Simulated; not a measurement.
# BeP6: a trial structure relaxed, part 2 of 3

Aim: relax a trial structure of BeP6 and see where it ends.

DFT PBE, scalar-relativistic, plane waves, PAW. Earlier steps stand in the parts before.

## Step 3: Rough relaxation on the coarse mesh

The input, input.yaml:

```yaml
crystal:
  lattice:
    - [0.0, 4.284, 4.284]
    - [4.284, 0.0, 4.284]
    - [4.284, 4.284, 0.0]
  atoms:
    - { symbol: Be, position: [0.0, 0.0, 0.0] }
    - { symbol: P, position: [0.75, 0.25, 0.25] }
    - { symbol: P, position: [0.25, 0.75, 0.75] }
    - { symbol: P, position: [0.25, 0.75, 0.25] }
    - { symbol: P, position: [0.75, 0.25, 0.75] }
    - { symbol: P, position: [0.25, 0.25, 0.75] }
    - { symbol: P, position: [0.75, 0.75, 0.25] }
basis:
  ecutwfc: 420
kpoints:
  mp_grid: { grid: [4, 4, 4] }
hamiltonian:
  xc: pbe
scf:
  occupations: { method: gaussian, width: 0.1 }
  lower_state_search: "off"
output:
  forces: true
  stress: true
  eigenvalues: true
relax:
  adjacent_minimum: "off"
  f_tol: 0.04
  max_steps: 70
  cell: { stress_tol: 0.4 }
```

Started as:

```sh
$ dft run input.yaml --threads 1 --pin off --max-ram 2048MiB --backend cpu --events-out ev --progress --plain --runs-dir out
```

The log of the run:

```text
Warning: RAYON_NUM_THREADS=1 ignored (pool sized by the plan → 1); use --threads N
Engine: dft, x86_64-unknown-linux-gnu
Pseudopotentials: kind: paw
Pseudopotential: Be, paw, valence charge 2, recommended cutoff 420 eV (normal), Be.paw
Pseudopotential: P, paw, valence charge 5, recommended cutoff 420 eV (normal), P.paw
Functional definition: PBE
  parameter kappa = 0.804
  parameter beta = 0.06672455060314922
  exchange = pbe_x(kappa = kappa, mu = beta*pi^2/3)
  correlation = pbe_c(beta = beta)
Crystal: 7 atoms, lattice volume = 157.246 Å³
Basis set: ecut = 420 eV, 3119 PW (Γ), exchange–correlation on 90×90×90 points (8 copies of the dense FFT grid, shifted against one another)
Bands: 23, of which v1, the nominal top of the filled ones, is band 16 counted from 1 (15 counted from 0)
Symmetry: 48 space group operations
Space group: Fm-3m (ITA 225), of the structure as read, at distance tolerance 5.4e-5 Å
k-points: 8 of 64
Non-local potential: Be, projectors of the file, l = 0: 2, l = 1: 2, l = 2: 1
Non-local potential: P, projectors of the file, l = 0: 2, l = 1: 2, l = 2: 2
PAW form: soft (Blöchl's): semilocal exchange-correlation on the pseudo side does not see the compensation charge
PAW one-centre angular grid: Be, 110 points (default); XC on 64 Gauss nodes
PAW one-centre angular grid: P, 110 points (default); XC on 64 Gauss nodes
Initial density: superposition of atomic densities (neutral atoms: chi_scale 0, normalization atom), corrected by the library's trained network
Initial wavefunctions: pseudopotential atomic-orbital guess
Functional: x = pbe(κ = 0.804, μ = 0.2195149727645171), c = pbe(β = 0.06672455060314922)
SCF iter   1: F=—  HF=-4619.761914 eV  |F-HF|=—  |Δ(HF+E_count)|=         —  Δρ=2.73e-3  dr2=2.72e-2  ethr=1.77e-3  ⟨swp⟩=10.6  Hψ=1202  notcnv=0
preconditioner: auto → LDOS  [insulator: Δε(μ)=0.114 eV  Ē_g=6.715 eV  σ=0.100 eV  W_gap=0.57  n_scr=26 (ndim 8)  ℏωp=16.8 eV  f_vac=0.022  D(μ)=4.70/eV (n_scr^D=26)  ε∞_Penn≈7.2  β→1.0]
SCF iter   2: F=—  HF=-4619.763182 eV  |F-HF|=—  |Δ(HF+E_count)|=   1.27e-3  Δρ=2.24e-3  dr2=2.43e-2  ethr=8.49e-5  ⟨swp⟩=2.5  Hψ=393  notcnv=0  defer=3
SCF iter   3: F=—  HF=-4619.757788 eV  |F-HF|=—  |Δ(HF+E_count)|=   5.39e-3  Δρ=3.21e-4  dr2=3.18e-4  ethr=7.58e-5  ⟨swp⟩=2.0  Hψ=261  notcnv=0  defer=3
SCF iter   4: F=—  HF=-4619.757892 eV  |F-HF|=—  |Δ(HF+E_count)|=   1.04e-4  Δρ=7.49e-5  dr2=7.31e-6  ethr=9.92e-7  ⟨swp⟩=3.1  Hψ=356  notcnv=0  defer=3
SCF iter   5: F=—  HF=-4619.757936 eV  |F-HF|=—  |Δ(HF+E_count)|=   4.37e-5  Δρ=1.34e-5  dr2=4.77e-7  ethr=2.28e-8  ⟨swp⟩=2.0  Hψ=306  notcnv=0  defer=3
SCF iter   6: F=-4619.757936 eV  HF=-4619.757936 eV  |F-HF|=1.50e-8  |Δ(HF+E_count)|=   2.34e-8  Δρ=2.65e-6  dr2=7.65e-9  ethr=3.13e-10  ⟨swp⟩=10.8  Hψ=1133  notcnv=0
SCF 1 converged in 6 iterations: F = -4619.757936 eV  dr2 = 7.65e-9
relax step   1: F+E_penalty+E_count = -4619.75793565 eV  Δ(F+E_penalty+E_count) = +0.000e0 eV  max|allowed force component| = 1.216e0 eV/Å  Δτ_max = 0.0000 Å  P = -8.335 GPa  Ω = 157.246 Å³  (6 SCF iters, dr2 threshold 1.00e-7 eV, accepted)
Crystal: 7 atoms, lattice volume = 135.337 Å³
Basis set: ecut = 420 eV, 2685 PW (Γ), exchange–correlation on 90×90×90 points (8 copies of the dense FFT grid, shifted against one another)
Initial density: handed on by an earlier stage of this run
Initial wavefunctions: those handed on with the density
iter 1 solved again at ethr=2.85e-4 eV; its pass at ethr=3.10e-3 eV (dr2=9.10e-2 eV) is discarded
SCF iter   1: F=—  HF=-4621.722162 eV  |F-HF|=—  |Δ(HF+E_count)|=         —  Δρ=8.22e-3  dr2=8.98e-2  ethr=2.85e-4  ⟨swp⟩=1.4  Hψ=1385  notcnv=0
preconditioner: auto → Kerker (q_TF=auto, 2.145 Å⁻¹)  [metal: Δε(μ)=0.089 eV  Ē_g=7.507 eV  σ=0.100 eV  W_gap=0.45  n_scr=14 (ndim 8)  ℏωp=18.1 eV  f_vac=0.004  D(μ)=3.51/eV (n_scr^D=14)]
SCF iter   2: F=—  HF=-4621.709206 eV  |F-HF|=—  |Δ(HF+E_count)|=   1.30e-2  Δρ=4.75e-3  dr2=3.26e-2  ethr=2.81e-4  ⟨swp⟩=1.1  Hψ=188  notcnv=0
SCF iter   3: F=—  HF=-4621.704192 eV  |F-HF|=—  |Δ(HF+E_count)|=   5.01e-3  Δρ=8.42e-4  dr2=2.43e-3  ethr=1.02e-4  ⟨swp⟩=2.6  Hψ=294  notcnv=0
SCF iter   4: F=—  HF=-4621.705270 eV  |F-HF|=—  |Δ(HF+E_count)|=   1.08e-3  Δρ=2.83e-4  dr2=2.56e-4  ethr=7.59e-6  ⟨swp⟩=2.1  Hψ=280  notcnv=0
SCF iter   5: F=—  HF=-4621.705480 eV  |F-HF|=—  |Δ(HF+E_count)|=   2.10e-4  Δρ=1.12e-4  dr2=2.71e-5  ethr=8.00e-7  ⟨swp⟩=2.0  Hψ=265  notcnv=0
SCF iter   6: F=—  HF=-4621.705568 eV  |F-HF|=—  |Δ(HF+E_count)|=   8.88e-5  Δρ=2.03e-5  dr2=7.89e-7  ethr=8.46e-8  ⟨swp⟩=2.2  Hψ=310  notcnv=0
SCF iter   7: F=-4621.705573 eV  HF=-4621.705573 eV  |F-HF|=1.16e-7  |Δ(HF+E_count)|=   4.43e-6  Δρ=4.34e-6  dr2=3.29e-8  ethr=2.19e-9  ⟨swp⟩=8.0  Hψ=959  notcnv=0
SCF 2 converged in 7 iterations: F = -4621.705573 eV  dr2 = 3.29e-8
relax step   2: F+E_penalty+E_count = -4621.70557291 eV  Δ(F+E_penalty+E_count) = -1.948e0 eV  max|allowed force component| = 1.063e0 eV/Å  Δτ_max = 0.1281 Å  P = -5.868 GPa  Ω = 135.337 Å³  energy of the carried Pulay correction = +2.042e-3 eV  (7 SCF iters, dr2 threshold 7.00e-7 eV, accepted)
Crystal: 7 atoms, lattice volume = 115.904 Å³
Basis set: ecut = 420 eV, 2229 PW (Γ), exchange–correlation on 90×90×90 points (8 copies of the dense FFT grid, shifted against one another)
iter 1 solved again at ethr=1.08e-3 eV; its pass at ethr=3.10e-3 eV (dr2=3.45e-1 eV) is discarded
SCF iter   1: F=—  HF=-4622.094144 eV  |F-HF|=—  |Δ(HF+E_count)|=         —  Δρ=1.39e-2  dr2=3.53e-1  ethr=1.08e-3  ⟨swp⟩=1.0  Hψ=1426  notcnv=0
preconditioner: auto → none  [insulator: Δε(μ)=0.131 eV  Ē_g=8.754 eV  σ=0.100 eV  W_gap=0.61  n_scr=14 (ndim 8)  ℏωp=19.5 eV  f_vac=0.000  D(μ)=1.14/eV (n_scr^D=0)  ε∞_Penn≈6.0]
SCF iter   2: F=—  HF=-4622.016626 eV  |F-HF|=—  |Δ(HF+E_count)|=   7.75e-2  Δρ=6.59e-3  dr2=5.73e-2  ethr=1.08e-3  ⟨swp⟩=3.0  Hψ=354  notcnv=0
SCF iter   3: F=—  HF=-4622.008038 eV  |F-HF|=—  |Δ(HF+E_count)|=   8.59e-3  Δρ=2.95e-3  dr2=1.38e-2  ethr=1.79e-4  ⟨swp⟩=2.0  Hψ=283  notcnv=0
SCF iter   4: F=—  HF=-4622.006248 eV  |F-HF|=—  |Δ(HF+E_count)|=   1.79e-3  Δρ=5.20e-4  dr2=2.16e-4  ethr=4.32e-5  ⟨swp⟩=2.1  Hψ=267  notcnv=0
SCF iter   5: F=—  HF=-4622.006331 eV  |F-HF|=—  |Δ(HF+E_count)|=   8.34e-5  Δρ=9.73e-5  dr2=9.28e-6  ethr=6.74e-7  ⟨swp⟩=2.1  Hψ=307  notcnv=0
SCF iter   6: F=-4622.006339 eV  HF=-4622.006338 eV  |F-HF|=3.05e-7  |Δ(HF+E_count)|=   7.07e-6  Δρ=1.77e-5  dr2=2.75e-7  ethr=2.19e-9  ⟨swp⟩=9.5  Hψ=1052  notcnv=0
SCF 3 converged in 6 iterations: F = -4622.006339 eV  dr2 = 2.75e-7
relax step   3: F+E_penalty+E_count = -4622.00633867 eV  Δ(F+E_penalty+E_count) = -3.008e-1 eV  max|allowed force component| = 1.231e0 eV/Å  Δτ_max = 0.1689 Å  P = +8.952 GPa  Ω = 115.904 Å³  energy of the carried Pulay correction = +4.128e-3 eV  (6 SCF iters, dr2 threshold 7.00e-7 eV, accepted)
Crystal: 7 atoms, lattice volume = 127.172 Å³
Basis set: ecut = 420 eV, 2445 PW (Γ), exchange–correlation on 90×90×90 points (8 copies of the dense FFT grid, shifted against one another)
iter 1 solved again at ethr=4.54e-4 eV; its pass at ethr=3.10e-3 eV (dr2=1.45e-1 eV) is discarded
SCF iter   1: F=—  HF=-4622.322550 eV  |F-HF|=—  |Δ(HF+E_count)|=         —  Δρ=7.94e-3  dr2=1.46e-1  ethr=4.54e-4  ⟨swp⟩=1.2  Hψ=1301  notcnv=0
preconditioner: auto → LDOS  [metal: Δε(μ)=0.089 eV  Ē_g=7.971 eV  σ=0.100 eV  W_gap=0.43  n_scr=14 (ndim 8)  ℏωp=18.6 eV  f_vac=0.024  D(μ)=4.10/eV (n_scr^D=26)  β→1.0]
SCF iter   2: F=—  HF=-4622.322884 eV  |F-HF|=—  |Δ(HF+E_count)|=   3.33e-4  Δρ=5.86e-3  dr2=1.30e-1  ethr=4.54e-4  ⟨swp⟩=3.0  Hψ=405  notcnv=0
SCF iter   3: F=—  HF=-4622.297478 eV  |F-HF|=—  |Δ(HF+E_count)|=   2.54e-2  Δρ=2.15e-3  dr2=2.20e-2  ethr=4.05e-4  ⟨swp⟩=2.5  Hψ=332  notcnv=0
SCF iter   4: F=—  HF=-4622.292823 eV  |F-HF|=—  |Δ(HF+E_count)|=   4.66e-3  Δρ=5.27e-4  dr2=1.12e-3  ethr=6.86e-5  ⟨swp⟩=2.0  Hψ=259  notcnv=0
SCF iter   5: F=—  HF=-4622.292663 eV  |F-HF|=—  |Δ(HF+E_count)|=   1.60e-4  Δρ=1.15e-4  dr2=2.99e-5  ethr=3.51e-6  ⟨swp⟩=2.0  Hψ=280  notcnv=0
SCF iter   6: F=—  HF=-4622.292701 eV  |F-HF|=—  |Δ(HF+E_count)|=   3.80e-5  Δρ=1.93e-5  dr2=5.03e-7  ethr=2.19e-9  ⟨swp⟩=7.6  Hψ=1224  notcnv=0
SCF iter   7: F=-4622.292702 eV  HF=-4622.292702 eV  |F-HF|=2.42e-8  |Δ(HF+E_count)|=   6.03e-7  Δρ=3.35e-6  dr2=1.26e-8  ethr=1.57e-9  ⟨swp⟩=3.1  Hψ=691  notcnv=0
SCF 4 converged in 7 iterations: F = -4622.292702 eV  dr2 = 1.26e-8
relax step   4: F+E_penalty+E_count = -4622.29270204 eV  Δ(F+E_penalty+E_count) = -2.864e-1 eV  max|allowed force component| = 6.308e-1 eV/Å  Δτ_max = 0.0866 Å  P = -1.720 GPa  Ω = 127.172 Å³  energy of the carried Pulay correction = +2.883e-3 eV  (7 SCF iters, dr2 threshold 7.00e-7 eV, accepted)
Crystal: 7 atoms, lattice volume = 129.109 Å³
Basis set: ecut = 420 eV, 2565 PW (Γ), exchange–correlation on 90×90×90 points (8 copies of the dense FFT grid, shifted against one another)
iter 1 solved again at ethr=3.26e-4 eV; its pass at ethr=3.10e-3 eV (dr2=1.04e-1 eV) is discarded
SCF iter   1: F=—  HF=-4622.395549 eV  |F-HF|=—  |Δ(HF+E_count)|=         —  Δρ=5.43e-3  dr2=1.00e-1  ethr=3.26e-4  ⟨swp⟩=1.9  Hψ=1246  notcnv=0
preconditioner: auto → LDOS  [insulator: Δε(μ)=0.439 eV  Ē_g=8.107 eV  σ=0.100 eV  W_gap=0.71  n_scr=14 (ndim 8)  ℏωp=18.5 eV  f_vac=0.014  D(μ)=1.99/eV (n_scr^D=14)  ε∞_Penn≈6.2  β→1.0]
SCF iter   2: F=—  HF=-4622.410441 eV  |F-HF|=—  |Δ(HF+E_count)|=   1.49e-2  Δρ=5.45e-3  dr2=1.61e-1  ethr=3.14e-4  ⟨swp⟩=3.2  Hψ=424  notcnv=0
SCF iter   3: F=—  HF=-4622.368381 eV  |F-HF|=—  |Δ(HF+E_count)|=   4.21e-2  Δρ=6.72e-4  dr2=1.28e-3  ethr=3.14e-4  ⟨swp⟩=2.1  Hψ=315  notcnv=0  defer=5
SCF iter   4: F=—  HF=-4622.368011 eV  |F-HF|=—  |Δ(HF+E_count)|=   3.70e-4  Δρ=1.96e-4  dr2=3.17e-5  ethr=3.99e-6  ⟨swp⟩=2.1  Hψ=309  notcnv=0  defer=5
SCF iter   5: F=—  HF=-4622.368050 eV  |F-HF|=—  |Δ(HF+E_count)|=   3.91e-5  Δρ=3.05e-5  dr2=8.33e-7  ethr=9.92e-8  ⟨swp⟩=2.4  Hψ=318  notcnv=0  defer=5
SCF iter   6: F=-4622.368050 eV  HF=-4622.368050 eV  |F-HF|=1.32e-8  |Δ(HF+E_count)|=   8.50e-7  Δρ=3.67e-6  dr2=1.60e-8  ethr=2.19e-9  ⟨swp⟩=8.8  Hψ=1019  notcnv=0
SCF 5 converged in 6 iterations: F = -4622.368050 eV  dr2 = 1.60e-8
relax step   5: F+E_penalty+E_count = -4622.36805045 eV  Δ(F+E_penalty+E_count) = -7.535e-2 eV  max|allowed force component| = 1.659e-1 eV/Å  Δτ_max = 0.0638 Å  P = -1.258 GPa  Ω = 129.109 Å³  energy of the carried Pulay correction = +2.679e-3 eV  (6 SCF iters, dr2 threshold 7.00e-7 eV, accepted)
Crystal: 7 atoms, lattice volume = 125.946 Å³
iter 1 solved again at ethr=6.36e-5 eV; its pass at ethr=3.10e-3 eV (dr2=2.04e-2 eV) is discarded
SCF iter   1: F=—  HF=-4622.395933 eV  |F-HF|=—  |Δ(HF+E_count)|=         —  Δρ=2.34e-3  dr2=2.04e-2  ethr=6.36e-5  ⟨swp⟩=1.8  Hψ=1140  notcnv=0
preconditioner: auto → LDOS  [insulator: Δε(μ)=0.389 eV  Ē_g=8.155 eV  σ=0.100 eV  W_gap=0.66  n_scr=14 (ndim 8)  ℏωp=18.7 eV  f_vac=0.011  D(μ)=1.77/eV (n_scr^D=14)  ε∞_Penn≈6.3  β→1.0]
SCF iter   2: F=—  HF=-4622.402258 eV  |F-HF|=—  |Δ(HF+E_count)|=   6.32e-3  Δρ=3.00e-3  dr2=4.53e-2  ethr=6.36e-5  ⟨swp⟩=2.5  Hψ=363  notcnv=0
SCF iter   3: F=—  HF=-4622.390426 eV  |F-HF|=—  |Δ(HF+E_count)|=   1.18e-2  Δρ=7.25e-4  dr2=2.23e-3  ethr=6.36e-5  ⟨swp⟩=2.1  Hψ=265  notcnv=0
SCF iter   4: F=—  HF=-4622.389784 eV  |F-HF|=—  |Δ(HF+E_count)|=   6.42e-4  Δρ=8.23e-5  dr2=1.07e-5  ethr=6.96e-6  ⟨swp⟩=2.1  Hψ=270  notcnv=0
SCF iter   5: F=—  HF=-4622.389816 eV  |F-HF|=—  |Δ(HF+E_count)|=   3.20e-5  Δρ=1.28e-5  dr2=2.28e-7  ethr=2.19e-9  ⟨swp⟩=7.2  Hψ=1174  notcnv=0
SCF iter   6: F=-4622.389816 eV  HF=-4622.389816 eV  |F-HF|=4.93e-9  |Δ(HF+E_count)|=   3.01e-7  Δρ=1.92e-6  dr2=5.19e-9  ethr=7.11e-10  ⟨swp⟩=2.8  Hψ=676  notcnv=0
SCF 6 converged in 6 iterations: F = -4622.389816 eV  dr2 = 5.19e-9
relax step   6: F+E_penalty+E_count = -4622.38981588 eV  Δ(F+E_penalty+E_count) = -2.177e-2 eV  max|allowed force component| = 1.645e-2 eV/Å  Δτ_max = 0.0187 Å  P = -0.052 GPa  Ω = 125.946 Å³  energy of the carried Pulay correction = +3.014e-3 eV  (6 SCF iters, dr2 threshold 7.00e-7 eV, accepted)
Basis set: ecut = 420 eV, 2445 PW (Γ), exchange–correlation on 80×80×80 points (8 copies of the dense FFT grid, shifted against one another)
Initial wavefunctions: pseudopotential atomic-orbital guess (no wavefunctions were taken with the density)
iter 1 solved again at ethr=9.95e-7 eV; its pass at ethr=3.10e-3 eV (dr2=3.18e-4 eV) is discarded
SCF iter   1: F=—  HF=-4622.388650 eV  |F-HF|=—  |Δ(HF+E_count)|=         —  Δρ=4.95e-5  dr2=2.81e-7  ethr=9.95e-7  ⟨swp⟩=3.0  Hψ=1716  notcnv=0
eigensolver tolerance schedule: the retry pair's looser diagonalisation over-reported the residual by 1130.35 of it (diagonalisation noise at 0.57 of the residual, at the tolerance the schedule requests for it); recorded, not acted on — ethr = c·dr2/N_el stays at c = 1.0e-1
preconditioner: auto → LDOS  [insulator: Δε(μ)=0.410 eV  Ē_g=8.156 eV  σ=0.100 eV  W_gap=0.67  n_scr=14 (ndim 8)  ℏωp=18.7 eV  f_vac=0.012  D(μ)=1.81/eV (n_scr^D=14)  ε∞_Penn≈6.3  β→1.0]
SCF iter   2: F=—  HF=-4622.388663 eV  |F-HF|=—  |Δ(HF+E_count)|=   1.35e-5  Δρ=4.14e-6  dr2=5.97e-8  ethr=8.79e-10  ⟨swp⟩=2.6  Hψ=341  notcnv=0
SCF iter   3: F=—  HF=-4622.388663 eV  |F-HF|=—  |Δ(HF+E_count)|=   2.52e-9  Δρ=3.77e-6  dr2=7.01e-8  ethr=1.87e-10  ⟨swp⟩=2.2  Hψ=321  notcnv=0
SCF iter   4: F=-4622.388663 eV  HF=-4622.388663 eV  |F-HF|=1.15e-9  |Δ(HF+E_count)|=   1.81e-8  Δρ=8.13e-7  dr2=1.61e-9  ethr=1.40e-11  ⟨swp⟩=5.9  Hψ=1033  notcnv=0
SCF 7 converged in 4 iterations: F = -4622.388663 eV  dr2 = 1.61e-9
relax step   7: F+E_penalty+E_count = -4622.38866341 eV  Δ(F+E_penalty+E_count) = +1.152e-3 eV  max|allowed force component| = 1.625e-2 eV/Å  Δτ_max = 0.0000 Å  P = -0.063 GPa  Ω = 125.946 Å³  stress off target by 6.27e-2 GPa  SCF on the basis re-selected at this cell (its energy is not comparable with the rows above)  (4 SCF iters)
basis re-selected at this cell: Δ(F+E_penalty+E_count) = +1.152e-3 eV, ΔP = -0.010 GPa vs the last step (what re-selecting the basis moved, of the pressure what is left beyond the Pulay correction that the steps carried, after the strain that the cell walked since its last selection, with what the two solves' SCF thresholds leave and, on support functions, any second-order correction that the steps lacked; it is no measure of the basis error at this ecutwfc). The dense FFT grid was sized anew with the basis: this SCF ran on 40×40×40 points, the steps before it on 45×45×45, so part of this shift can come from that change (see relax.cell in the input reference). This SCF's stress stands 6.27e-2 GPa from its target on what of the cell is left free (relax.cell.stress_tol is 4.00e-1 GPa) and its largest allowed force component is 1.63e-2 eV/Å (relax.f_tol is 4.00e-2 eV/Å): within both
SCF converged after 4 iterations
Free energy (F): -4622.388663 eV
Harris-Foulkes:  -4622.388663 eV  (|F-HF|=1.15e-9)
Internal energy: -4622.379608 eV  (E = F + TS)
E sigma→0 (E₀):  -4622.384136 eV
Entropy (-TS):   -0.009056 eV (-1.294 meV/atom)
Fermi energy:    7.183272 eV
--- Per-component energies (eV) ---
  E_band       = 29.318049
  E_kinetic    = 434.413761
  E_local      = -426.371325  (includes V_loc(G=0)·N_el)
  E_nonlocal   = 207.154929
  E_hartree    = 120.057297
  E_xc         = -384.147702
  E_vxc        = -379.730046  (∫ρ·V_xc dr)
  E_paw        = -3475.057795  (= ΣΔE_a)
  E_vpaw       = -46.263969  (= ΣTr[D̂ρ^β])
  E_aug_tail   = 0.000020  (compensation charges beyond the density's cutoff)
  E_ewald      = -1098.428793
  E_smearing   = -0.009056  (= −TS)
  E_closure    = 0.000000  (closes the sum)
  Σ components = -4622.388663   (vs F -4622.388663, Δ=0.00e0)
--- Forces (eV/Å), atoms counted from 1 ---
  atom   1  Be    -0.00000000     0.00000000     0.00000000
  atom   2  P      0.01625260     0.00000000    -0.00000000
  atom   3  P     -0.01625260    -0.00000000     0.00000000
  atom   4  P     -0.00000000     0.01625260     0.00000000
  atom   5  P      0.00000000    -0.01625260     0.00000000
  atom   6  P     -0.00000000    -0.00000000     0.01625260
  atom   7  P      0.00000000     0.00000000    -0.01625260
  max |Σ_I F_I| component: 3.12e-17 eV/Å
--- Stress (GPa, compression-positive) ---
       -0.062671       0.000000       0.000000
        0.000000      -0.062671       0.000000
        0.000000       0.000000      -0.062671
  P = ⅓ Tr σ = -0.0627 GPa (-0.627 kbar)
--- Band table (eV; the first three rows and the last of 8) ---
  k-point 0: bands = ["-8.2659", "-3.5672", "-3.5672", "-3.5672", "-1.5207", "-0.3032", "-0.3032", "1.6442", "1.6442", "1.6442", "1.8287", "1.8287", "1.8287", "7.6441", "8.2394", "8.2394", "8.2394", "9.2702", "10.5544", "10.5544", "10.5544", "11.1947", "11.1947"]
  k-point 1: bands = ["-8.0541", "-4.5627", "-3.4942", "-3.4942", "-1.1630", "-1.1630", "-0.5807", "1.1471", "2.3035", "2.3035", "2.5209", "3.1737", "3.1737", "6.8526", "6.8526", "8.2198", "8.4987", "8.5922", "9.2701", "9.2701", "10.2313", "10.3944", "10.3944"]
  k-point 2: bands = ["-7.7705", "-5.3247", "-3.3884", "-3.3884", "-1.7311", "-1.7311", "0.2292", "0.5388", "3.1290", "3.1290", "3.6327", "4.9382", "4.9382", "5.6412", "5.6412", "6.3031", "6.9036", "6.9036", "8.8902", "10.0861", "10.7100", "10.7856", "10.7856"]
  k-point 7: bands = ["-7.6122", "-4.6656", "-4.3173", "-4.3173", "-2.1830", "-1.3110", "2.3958", "2.3958", "2.6340", "2.9732", "2.9732", "3.4226", "3.9878", "6.6259", "6.6259", "6.9538", "7.5621", "7.6425", "7.9007", "7.9007", "8.5864", "9.3433", "10.1714"]
--- Relaxed structure (6 steps of the walk, 6 accepted, 1 SCFs on fresh bases) ---
  F+E_penalty+E_count = -4622.38866341 eV   max|allowed force component| = 1.625e-2 eV/Å   (the final SCF, on the basis selected at the relaxed cell)
  cell:  # Å, volume = 125.9457 Å³
    - [-5.190910240152674e-33, 3.978485850265349, 3.978485850265349]
    - [3.978485850265349, -7.584142828572738e-33, 3.978485850265349]
    - [3.978485850265349, 3.978485850265349, -1.7817879077531767e-33]
  atoms:
    - { symbol: Be, position: [-1.1569450953559994e-19, 2.313890190712015e-19, -1.1569450953560161e-18] }
    - { symbol: P, position: [0.7201858537075903, 0.2798141462924098, 0.27981414629240975] }
    - { symbol: P, position: [0.27981414629240997, 0.72018585370759, 0.72018585370759] }
    - { symbol: P, position: [0.27981414629240986, 0.7201858537075901, 0.27981414629240986] }
    - { symbol: P, position: [0.72018585370759, 0.27981414629240997, 0.72018585370759] }
    - { symbol: P, position: [0.27981414629240986, 0.27981414629240986, 0.7201858537075901] }
    - { symbol: P, position: [0.72018585370759, 0.72018585370759, 0.27981414629240997] }
```

Wall time 18 s (1 thread of Intel Xeon Platinum 8259CL at 2.50GHz (Skylake/Cascade Lake), shared host); peak memory 0.54 GiB.

Relaxation path:

```csv
step,E - E(step 1) (eV/cell),largest force component (eV/Å),pressure (GPa),volume (Å³)
1,0.0000,1.2164,-8.33,157.25
2,-1.9476,1.0625,-5.87,135.34
3,-2.2484,1.2305,8.95,115.90
4,-2.5348,0.6308,-1.72,127.17
5,-2.6101,0.1659,-1.26,129.11
6,-2.6319,0.0164,-0.05,125.95
7,-2.6307,0.0163,-0.06,125.95
```

Step 1 is the start. Step 7 repeats the geometry before it on a plane-wave basis chosen anew for that cell, so its energy need not be comparable with the rows above.

Lengths and angles in the start's conventional setting:

|  | before | after | change |
| --- | --- | --- | --- |
| a (Å) | 8.568 | 7.957 | -7.1 % |
| b (Å) | 8.568 | 7.957 | -7.1 % |
| c (Å) | 8.568 | 7.957 | -7.1 % |
| volume (Å³/atom) | 22.46 | 17.99 | -19.9 % |
| shortest distance (Å) | 2.142 | 2.226 | +3.9 % |
| space group (0.01 Å) | Fm-3m | Fm-3m | same |

The run keeps the 48 symmetry operations of the start, so it could not have lowered the symmetry.

(Part 2 of 3 ends here.)
